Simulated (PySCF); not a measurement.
# CsF: changing the method, part 2 of 3

PySCF 2.14.0; each run moves one setting of the base script, with the edits that it forces. Earlier steps stand in the parts before.

## (4) Geometry optimisation

Run 2 changes step after the SCF: mp2 → optimize.

Contents of input.py:

```python
from pyscf import gto, scf
from pyscf.geomopt.geometric_solver import optimize

mol = gto.M(
    atom='Cs 0 0 0; F 0 0 2.623',
    basis='jorge-dzp-dkh',
    charge=0,
    spin=0,
    verbose=4,
)
mf = scf.RHF(mol)
mf = mf.sfx2c1e()
mf.kernel()
mol_eq = optimize(mf, maxsteps=30)
print('optimised geometry (angstrom)')
print(mol_eq.tostring('raw'))
print('orbital energies (hartree):', mf.mo_energy[..., max(0, mol.nelec[1]-3):mol.nelec[0]+3].round(4))
```

Started as:

```
OMP_NUM_THREADS=1 python input.py
```

The program printed:

```text
[... 40 set-up lines left out, the same as in an earlier log ...]
init E= -7879.36383428538
  HOMO = -0.599827295025229  LUMO = -0.0546860353701355  gap/eV = 14.83405
cycle= 1 E= -7880.4827949561  delta_E= -1.12  |g|= 0.712  |ddm|= 1.41
  HOMO = -0.16609307447603  LUMO = -0.0113657492695183  gap/eV = 4.21034
cycle= 2 E= -7880.53257682193  delta_E= -0.0498  |g|= 0.499  |ddm|= 0.926
  HOMO = -0.33589885538273  LUMO = -0.0108764037660163  gap/eV = 8.84431
cycle= 3 E= -7880.57228161655  delta_E= -0.0397  |g|= 0.00896  |ddm|= 0.354
  HOMO = -0.338102686179238  LUMO = -0.0104745825087293  gap/eV = 8.91521
cycle= 4 E= -7880.57232367877  delta_E= -4.21e-05  |g|= 0.00181  |ddm|= 0.0319
  HOMO = -0.338140614285276  LUMO = -0.0103975660917883  gap/eV = 8.91834
cycle= 5 E= -7880.57232624162  delta_E= -2.56e-06  |g|= 0.000365  |ddm|= 0.00877
  HOMO = -0.338085303269935  LUMO = -0.0103844357291139  gap/eV = 8.91719
cycle= 6 E= -7880.5723263517  delta_E= -1.1e-07  |g|= 9.17e-05  |ddm|= 0.00159
  HOMO = -0.338076922397366  LUMO = -0.0103817795787093  gap/eV = 8.91704
cycle= 7 E= -7880.57232636264  delta_E= -1.09e-08  |g|= 2.87e-05  |ddm|= 0.000426
  HOMO = -0.338076095990701  LUMO = -0.0103806814586669  gap/eV = 8.91705
cycle= 8 E= -7880.57232636381  delta_E= -1.17e-09  |g|= 3e-06  |ddm|= 0.000169
  HOMO = -0.338076254895393  LUMO = -0.0103805989081045  gap/eV = 8.91705
cycle= 9 E= -7880.57232636382  delta_E= -1.18e-11  |g|= 4.85e-07  |ddm|= 1.4e-05
  HOMO = -0.338076279003828  LUMO = -0.0103806027460449  gap/eV = 8.91705
Extra cycle  E= -7880.57232636383  delta_E= -3.64e-12  |g|= 1.81e-07  |ddm|= 9.53e-07
converged SCF energy = -7880.57232636383
Create scanner for <class 'pyscf.grad.rhf.Gradients'>
Create scanner for <class 'pyscf.x2c.sfx2c1e.sfX2C1eRHF'>
input.py

Current date and time:

#|     Arguments passed to driver run_optimizer():      |#
logIni                    <dir>
maxiter                   30
----------------------------------------------------------
Custom engine selected.
Bonds will be generated from interatomic distances less than 1.20 times sum of covalent radii
6 internal coordinates being used (instead of 6 Cartesians)
Internal coordinate system (atoms numbered from 1):
Distance 1-2
Translation-X 1-2
Translation-Y 1-2
Translation-Z 1-2
Rotation-A 1-2
Rotation-B 1-2
Rotation-C 1-2
> ===== Optimization Info: ====
> Job type: Energy minimization
> Maximum number of optimization cycles: 30
> Initial / maximum trust radius (Angstrom): 0.100 / 0.300
> Convergence Criteria:
> Will converge when all 5 criteria are reached:
>  |Delta-E| < 1.00e-06
>  RMS-Grad  < 3.00e-04
>  Max-Grad  < 4.50e-04
>  RMS-Disp  < 1.20e-03
>  Max-Disp  < 1.80e-03
> === End Optimization Info ===

Geometry optimization cycle 1
Cartesian coordinates (Angstrom)
 Atom        New coordinates             dX        dY        dZ
  Cs   0.000000   0.000000   0.000000    0.000000  0.000000  0.000000
   F   0.000000   0.000000   2.623000    0.000000  0.000000  0.000000

WARN: Mole.unit (angstrom) is changed to Bohr

New geometry
   1 Cs     0.000000000000   0.000000000000   0.000000000000 AA    0.000000000000   0.000000000000   0.000000000000 Bohr
   2 F      0.000000000000   0.000000000000   2.623000000000 AA    0.000000000000   0.000000000000   4.956751624734 Bohr

******** <class 'pyscf.scf.hf.sfX2C1eRHF_Scanner'> ********
method = sfX2C1eRHF_Scanner
initial guess = minao
damping factor = 0
level_shift factor = 0
DIIS = <class 'pyscf.scf.diis.CDIIS'>
diis_start_cycle = 1
diis_space = 8
diis_damp = 0
SCF conv_tol = 1e-09
SCF conv_tol_grad = None
SCF max_cycles = 50
direct_scf = True
direct_scf_tol = 1e-13

******** <class 'pyscf.x2c.sfx2c1e.SpinFreeX2CHelper'> ********
approx = 1e
xuncontract = 1
Set gradient conv threshold to 3.16228e-05
init E= -7880.57232636383
  HOMO = -0.338076217218017  LUMO = -0.0103806038945784  gap/eV = 8.91705
cycle= 1 E= -7880.57232636383  delta_E=    0  |g|= 8.28e-08  |ddm|= 3.56e-07
  HOMO = -0.338076231721005  LUMO = -0.0103806043013368  gap/eV = 8.91705
Extra cycle  E= -7880.57232636383  delta_E=    0  |g|= 3.88e-08  |ddm|= 1.17e-07
converged SCF energy = -7880.57232636383

******** <class 'pyscf.grad.rhf.Gradients_Scanner'> for <class 'pyscf.scf.hf.sfX2C1eRHF_Scanner'> ********
unit = Eh/Bohr
--------------- sfX2C1eRHF_Scanner gradients ---------------
         x                y                z
0 Cs    -0.0000000000    -0.0000000000    -0.0111617126
1 F     0.0000000000     0.0000000000     0.0111617126
----------------------------------------------
cycle 1: E = -7880.57232636  dE = -7880.57  norm(grad) = 0.015785
Step    0 : Gradient = 1.116e-02/1.116e-02 (rms/max) Energy = -7880.5723263638
Hessian Eigenvalues: 4.27920e-02 5.00000e-02 5.00000e-02 ... 5.00000e-02 5.00000e-02 5.00000e-02

Geometry optimization cycle 2
Cartesian coordinates (Angstrom)
 Atom        New coordinates             dX        dY        dZ
  Cs   0.000000   0.000000   0.069014    0.000000  0.000000  0.069014
   F  -0.000000  -0.000000   2.553986   -0.000000 -0.000000 -0.069014
New geometry
   1 Cs     0.000000000009   0.000000000031   0.069014269295 AA    0.000000000018   0.000000000058   0.130418067654 Bohr
   2 F     -0.000000000009  -0.000000000031   2.553985730707 AA   -0.000000000018  -0.000000000058   4.826333557083 Bohr

******** <class 'pyscf.scf.hf.sfX2C1eRHF_Scanner'> ********
method = sfX2C1eRHF_Scanner
initial guess = minao
damping factor = 0
level_shift factor = 0
DIIS = <class 'pyscf.scf.diis.CDIIS'>
diis_start_cycle = 1
diis_space = 8
diis_damp = 0
SCF conv_tol = 1e-09
SCF conv_tol_grad = None
SCF max_cycles = 50
direct_scf = True
direct_scf_tol = 1e-13

******** <class 'pyscf.x2c.sfx2c1e.SpinFreeX2CHelper'> ********
approx = 1e
xuncontract = 1
Set gradient conv threshold to 3.16228e-05
init E= -7880.57209989356
  HOMO = -0.351123873036616  LUMO = -0.0120076711127406  gap/eV = 9.22782
cycle= 1 E= -7880.57340958623  delta_E= -0.00131  |g|= 0.0176  |ddm|= 0.153
  HOMO = -0.342094117259478  LUMO = -0.00799955207780867  gap/eV = 9.09118
cycle= 2 E= -7880.57347296421  delta_E= -6.34e-05  |g|= 0.00961  |ddm|= 0.0308
  HOMO = -0.345953417287613  LUMO = -0.00802923874134498  gap/eV = 9.19539
cycle= 3 E= -7880.57348937536  delta_E= -1.64e-05  |g|= 0.00163  |ddm|= 0.00959
  HOMO = -0.345909123292435  LUMO = -0.00805581208052919  gap/eV = 9.19346
cycle= 4 E= -7880.57349122111  delta_E= -1.85e-06  |g|= 0.000524  |ddm|= 0.00548
  HOMO = -0.345984710899839  LUMO = -0.00806370302882176  gap/eV = 9.19530
cycle= 5 E= -7880.57349141752  delta_E= -1.96e-07  |g|= 0.000157  |ddm|= 0.00187
  HOMO = -0.34598852535329  LUMO = -0.00806932999512511  gap/eV = 9.19525
cycle= 6 E= -7880.57349144569  delta_E= -2.82e-08  |g|= 1.98e-05  |ddm|= 0.000882
  HOMO = -0.345989745272013  LUMO = -0.00807050171974666  gap/eV = 9.19525
cycle= 7 E= -7880.57349144621  delta_E= -5.15e-10  |g|= 3.3e-06  |ddm|= 0.000117
  HOMO = -0.345989721200584  LUMO = -0.0080706289447694  gap/eV = 9.19525
Extra cycle  E= -7880.57349144623  delta_E= -1.64e-11  |g|= 1.18e-06  |ddm|= 1.5e-05
converged SCF energy = -7880.57349144623

******** <class 'pyscf.grad.rhf.Gradients_Scanner'> for <class 'pyscf.scf.hf.sfX2C1eRHF_Scanner'> ********
unit = Eh/Bohr
--------------- sfX2C1eRHF_Scanner gradients ---------------
         x                y                z
0 Cs     0.0000000000     0.0000000000     0.0035320640
1 F    -0.0000000000    -0.0000000000    -0.0035320640
----------------------------------------------
cycle 2: E = -7880.57349145  dE = -0.00116508  norm(grad) = 0.00499509
Step    1 : Displace = 6.901e-02/6.901e-02 (rms/max) Trust = 1.000e-01 (=) Grad = 3.532e-03/3.532e-03 (rms/max) E (change) = -7880.5734914462 (-1.165e-03) Quality = 0.800
Hessian Eigenvalues: 5.00000e-02 5.00000e-02 5.00000e-02 ... 5.00000e-02 5.00000e-02 5.63334e-02

Geometry optimization cycle 3
Cartesian coordinates (Angstrom)
 Atom        New coordinates             dX        dY        dZ
  Cs   0.000000   0.000000   0.052425   -0.000000 -0.000000 -0.016590
   F  -0.000000  -0.000000   2.570575    0.000000  0.000000  0.016590
New geometry
   1 Cs     0.000000000008   0.000000000025   0.052424741349 AA    0.000000000015   0.000000000048   0.099068403301 Bohr
   2 F     -0.000000000008  -0.000000000025   2.570575258651 AA   -0.000000000015  -0.000000000048   4.857683221433 Bohr

******** <class 'pyscf.scf.hf.sfX2C1eRHF_Scanner'> ********
method = sfX2C1eRHF_Scanner
initial guess = minao
damping factor = 0
level_shift factor = 0
DIIS = <class 'pyscf.scf.diis.CDIIS'>
diis_start_cycle = 1
diis_space = 8
diis_damp = 0
SCF conv_tol = 1e-09
SCF conv_tol_grad = None
SCF max_cycles = 50
direct_scf = True
direct_scf_tol = 1e-13

******** <class 'pyscf.x2c.sfx2c1e.SpinFreeX2CHelper'> ********
approx = 1e
xuncontract = 1
Set gradient conv threshold to 3.16228e-05
init E= -7880.57623734723
  HOMO = -0.341797333878685  LUMO = -0.00735696025803545  gap/eV = 9.10059
cycle= 1 E= -7880.57356843781  delta_E= 0.00267  |g|= 0.0057  |ddm|= 0.0407
  HOMO = -0.345443257015991  LUMO = -0.00865964181200551  gap/eV = 9.16435
cycle= 2 E= -7880.57357425036  delta_E= -5.81e-06  |g|= 0.0032  |ddm|= 0.00922
  HOMO = -0.344181863879858  LUMO = -0.00865021196691851  gap/eV = 9.13028
cycle= 3 E= -7880.57357596319  delta_E= -1.71e-06  |g|= 0.000445  |ddm|= 0.00286
  HOMO = -0.344196129185024  LUMO = -0.00864262685199457  gap/eV = 9.13088
cycle= 4 E= -7880.57357609097  delta_E= -1.28e-07  |g|= 0.000152  |ddm|= 0.00135
  HOMO = -0.344171595349959  LUMO = -0.00864050346161283  gap/eV = 9.13027
cycle= 5 E= -7880.5735761076  delta_E= -1.66e-08  |g|= 4.75e-05  |ddm|= 0.000527
  HOMO = -0.344169608304093  LUMO = -0.00863890462301464  gap/eV = 9.13026
cycle= 6 E= -7880.57357611022  delta_E= -2.62e-09  |g|= 5.84e-06  |ddm|= 0.000265
  HOMO = -0.344169365789797  LUMO = -0.00863856798954421  gap/eV = 9.13026
cycle= 7 E= -7880.57357611026  delta_E= -4.27e-11  |g|= 9.3e-07  |ddm|= 3.52e-05
  HOMO = -0.344169366949575  LUMO = -0.00863853127504322  gap/eV = 9.13026
Extra cycle  E= -7880.57357611026  delta_E= 1.82e-12  |g|= 3.32e-07  |ddm|= 4.28e-06
converged SCF energy = -7880.57357611026

******** <class 'pyscf.grad.rhf.Gradients_Scanner'> for <class 'pyscf.scf.hf.sfX2C1eRHF_Scanner'> ********
unit = Eh/Bohr
--------------- sfX2C1eRHF_Scanner gradients ---------------
         x                y                z
0 Cs    -0.0000000000     0.0000000000    -0.0007423708
1 F     0.0000000000    -0.0000000000     0.0007423708
----------------------------------------------
cycle 3: E = -7880.57357611  dE = -8.4664e-05  norm(grad) = 0.00104987
Step    2 : Displace = 1.659e-02/1.659e-02 (rms/max) Trust = 1.414e-01 (+) Grad = 7.424e-04/7.424e-04 (rms/max) E (change) = -7880.5735761103 (-8.466e-05) Quality = 0.765
Hessian Eigenvalues: 5.00000e-02 5.00000e-02 5.00000e-02 ... 5.00000e-02 5.00000e-02 6.81735e-02

Geometry optimization cycle 4
Cartesian coordinates (Angstrom)
 Atom        New coordinates             dX        dY        dZ
  Cs   0.000000   0.000000   0.055306    0.000000 -0.000000  0.002881
   F  -0.000000  -0.000000   2.567694   -0.000000  0.000000 -0.002881
New geometry
   1 Cs     0.000000000026   0.000000000021   0.055305959991 AA    0.000000000049   0.000000000041   0.104513117439 Bohr
   2 F     -0.000000000026  -0.000000000021   2.567694040008 AA   -0.000000000049  -0.000000000041   4.852238507294 Bohr

******** <class 'pyscf.scf.hf.sfX2C1eRHF_Scanner'> ********
method = sfX2C1eRHF_Scanner
initial guess = minao
damping factor = 0
level_shift factor = 0
DIIS = <class 'pyscf.scf.diis.CDIIS'>
diis_start_cycle = 1
diis_space = 8
diis_damp = 0
SCF conv_tol = 1e-09
SCF conv_tol_grad = None
SCF max_cycles = 50
direct_scf = True
direct_scf_tol = 1e-13

******** <class 'pyscf.x2c.sfx2c1e.SpinFreeX2CHelper'> ********
approx = 1e
xuncontract = 1
Set gradient conv threshold to 3.16228e-05
init E= -7880.57322526306
  HOMO = -0.344849239658099  LUMO = -0.00874730524174661  gap/eV = 9.14580
cycle= 1 E= -7880.57358016812  delta_E= -0.000355  |g|= 0.000919  |ddm|= 0.00687
  HOMO = -0.344285262407241  LUMO = -0.00853702478158636  gap/eV = 9.13617
cycle= 2 E= -7880.57358032366  delta_E= -1.56e-07  |g|= 0.000513  |ddm|= 0.00151
  HOMO = -0.344488255377953  LUMO = -0.00853855368004952  gap/eV = 9.14166
cycle= 3 E= -7880.57358036822  delta_E= -4.46e-08  |g|= 7.47e-05  |ddm|= 0.00047
  HOMO = -0.344485993631312  LUMO = -0.00853981678082461  gap/eV = 9.14156
cycle= 4 E= -7880.5735803719  delta_E= -3.69e-09  |g|= 2.53e-05  |ddm|= 0.000233
  HOMO = -0.344489962681273  LUMO = -0.0085401743666238  gap/eV = 9.14166
cycle= 5 E= -7880.57358037236  delta_E= -4.53e-10  |g|= 7.81e-06  |ddm|= 8.8e-05
  HOMO = -0.344489401025969  LUMO = -0.00854035300737954  gap/eV = 9.14164
Extra cycle  E= -7880.57358037241  delta_E= -5.46e-11  |g|= 3.4e-06  |ddm|= 2.68e-05
converged SCF energy = -7880.57358037241

******** <class 'pyscf.grad.rhf.Gradients_Scanner'> for <class 'pyscf.scf.hf.sfX2C1eRHF_Scanner'> ********
unit = Eh/Bohr
--------------- sfX2C1eRHF_Scanner gradients ---------------
         x                y                z
0 Cs    -0.0000000000     0.0000000000    -0.0000375167
1 F     0.0000000000    -0.0000000000     0.0000375167
----------------------------------------------
cycle 4: E = -7880.57358037  dE = -4.26215e-06  norm(grad) = 5.30567e-05
Step    3 : Displace = 2.881e-03/2.881e-03 (rms/max) Trust = 2.000e-01 (+) Grad = 3.752e-05/3.752e-05 (rms/max) E (change) = -7880.5735803724 (-4.262e-06) Quality = 1.054
Hessian Eigenvalues: 5.00000e-02 5.00000e-02 5.00000e-02 ... 5.00000e-02 5.00000e-02 6.47283e-02

Geometry optimization cycle 5
Cartesian coordinates (Angstrom)
 Atom        New coordinates             dX        dY        dZ
  Cs   0.000000  -0.000000   0.055459    0.000000 -0.000000  0.000153
   F  -0.000000   0.000000   2.567541   -0.000000  0.000000 -0.000153
New geometry
   1 Cs     0.000000000033  -0.000000000585   0.055459316441 AA    0.000000000062  -0.000000001105   0.104802919130 Bohr
   2 F     -0.000000000033   0.000000000585   2.567540683559 AA   -0.000000000062   0.000000001105   4.851948705605 Bohr

******** <class 'pyscf.scf.hf.sfX2C1eRHF_Scanner'> ********
method = sfX2C1eRHF_Scanner
initial guess = minao
damping factor = 0
level_shift factor = 0
DIIS = <class 'pyscf.scf.diis.CDIIS'>
diis_start_cycle = 1
diis_space = 8
diis_damp = 0
SCF conv_tol = 1e-09
SCF conv_tol_grad = None
SCF max_cycles = 50
direct_scf = True
direct_scf_tol = 1e-13

******** <class 'pyscf.x2c.sfx2c1e.SpinFreeX2CHelper'> ********
approx = 1e
xuncontract = 1
Set gradient conv threshold to 3.16228e-05
init E= -7880.57356063477
  HOMO = -0.344526914764514  LUMO = -0.00854637164345107  gap/eV = 9.14250
cycle= 1 E= -7880.57358038262  delta_E= -1.97e-05  |g|= 5.06e-05  |ddm|= 0.000367
  HOMO = -0.344495996375507  LUMO = -0.00853506482279487  gap/eV = 9.14196
cycle= 2 E= -7880.57358038312  delta_E= -5.04e-10  |g|= 2.82e-05  |ddm|= 8.37e-05
  HOMO = -0.344512980227172  LUMO = -0.00853520717668554  gap/eV = 9.14242
Extra cycle  E= -7880.5735803832  delta_E= -8e-11  |g|= 1.75e-05  |ddm|= 4.06e-05
converged SCF energy = -7880.5735803832

******** <class 'pyscf.grad.rhf.Gradients_Scanner'> for <class 'pyscf.scf.hf.sfX2C1eRHF_Scanner'> ********
unit = Eh/Bohr
--------------- sfX2C1eRHF_Scanner gradients ---------------
         x                y                z
0 Cs    -0.0000000000     0.0000000000    -0.0000003140
1 F     0.0000000000    -0.0000000000     0.0000003140
----------------------------------------------
cycle 5: E = -7880.57358038  dE = -1.07948e-08  norm(grad) = 4.4407e-07
Step    4 : Displace = 1.534e-04/1.534e-04 (rms/max) Trust = 2.828e-01 (+) Grad = 3.140e-07/3.140e-07 (rms/max) E (change) = -7880.5735803832 (-1.079e-08) Quality = 0.993
Hessian Eigenvalues: 5.00000e-02 5.00000e-02 5.00000e-02 ... 5.00000e-02 5.00000e-02 6.47283e-02
Converged! =D

    #| If this code has benefited your research, please support us by citing: |#
    #| Wang, L.-P.; Song, C.C. (2016) "Geometry optimization made simple with |#
    #| translation and rotation coordinates", J. Chem, Phys. 144, 214108.     |#
    #|                                     |#
optimised geometry (angstrom)
Cs          0.00000000       -0.00000000        0.05545932
F          -0.00000000        0.00000000        2.56754068
orbital energies (hartree): [-0.3401 -0.3401 -0.3381 -0.0104  0.033   0.033 ]
```

Wall time 13 s (1 thread of Arm Neoverse V1, shared host).

Result: at the starting geometry E(SCF) = -7880.572326 Eh (no change), 9 cycles, optimised bond 2.512 Å in 5 steps; the optimisation lowers the energy by 0.034 eV.

The steps of the relaxation:

```tsv
step	energy from step 1 (hartree)
1	0.000000
2	-0.001165
3	-0.001250
4	-0.001254
5	-0.001254
```

The bond:

```tsv
bond	before (Å)	after (Å)	change (Å)
Cs1–F2	2.623	2.512	-0.111
```

(Continued in part 3 of 3.)
